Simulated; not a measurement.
# Ga2PN: the cost of one run

Program: an electronic-structure code. Level of theory: DFT PBEsol, scalar-relativistic, plane waves, PAW. These are calculated values, not measurements.

3 further runs of the same task are left out: 3 set aside as unsound or not needed.

## (1) The structure to begin with

The structure is trigonal, space group R3m (No. 160). The conventional cell has a = 3.509 Å, b = 3.509 Å, c = 17.506 Å, α = 90.00°, β = 90.00°, γ = 120.00°. Around Ga (site symmetry 3m) lie 3 N at 2.10 Å and 1 P at 2.35 Å. Ga (site symmetry 3m) is surrounded by 1 N at 1.95 Å and 3 P at 2.25 Å. Around P (site symmetry 3m) lie 4 Ga at 2.25 to 2.35 Å. N (site symmetry 3m) is surrounded by 4 Ga at 1.95 to 2.10 Å.

As a file:

```
CELL_PARAMETERS angstrom
1.75426 1.01283 5.83517
-1.75426 1.01283 5.83517
0.00000 -2.02565 5.83517
ATOMIC_POSITIONS crystal
Ga 0.01089 0.01089 0.01089
Ga 0.48692 0.48692 0.48692
P 0.87674 0.87674 0.87674
N 0.37545 0.37545 0.37545
```

This is a trial structure built by rule; it need not be a known or stable form of this composition.

It is the result of an earlier relaxation at this level (volume 15.55 Å³/atom; gap on the mesh: none (metal)).

It is a trial structure (swap of N by P on half of its sites in GaN), so another structure or a mixture of phases may lie lower.

## (2) Zone-centre modes

input.yaml

```yaml
crystal:
  lattice:
    - [1.7542645423, 1.0128251057, 5.8351711827]
    - [-1.7542645423, 1.0128251057, 5.8351711827]
    - [0.0, -2.0256502115, 5.8351711827]
  atoms:
    - { symbol: Ga, position: [0.0108875107, 0.0108875107, 0.0108875107] }
    - { symbol: Ga, position: [0.4869188115, 0.4869188115, 0.4869188115] }
    - { symbol: P, position: [0.8767414281, 0.8767414281, 0.8767414281] }
    - { symbol: "N", position: [0.3754522496, 0.3754522496, 0.3754522496] }
basis:
  ecutwfc: 420
kpoints:
  mp_grid: { grid: [12, 12, 12] }
hamiltonian:
  xc: pbesol
scf:
  occupations: { method: fermi_dirac, width: 0.15 }
output:
  eigenvalues: true
phonons:
  method: dfpt
  eigenvectors: true
```

Command:

```sh
dft run input.yaml --threads 2 --pin off --max-ram 6144MiB --backend cpu --events-out ev --progress --plain --runs-dir out
```

What time and memory should one allow on 2 threads of Arm Neoverse V2, shared host?

About 9.2 min, with a peak of 2.4 GiB.
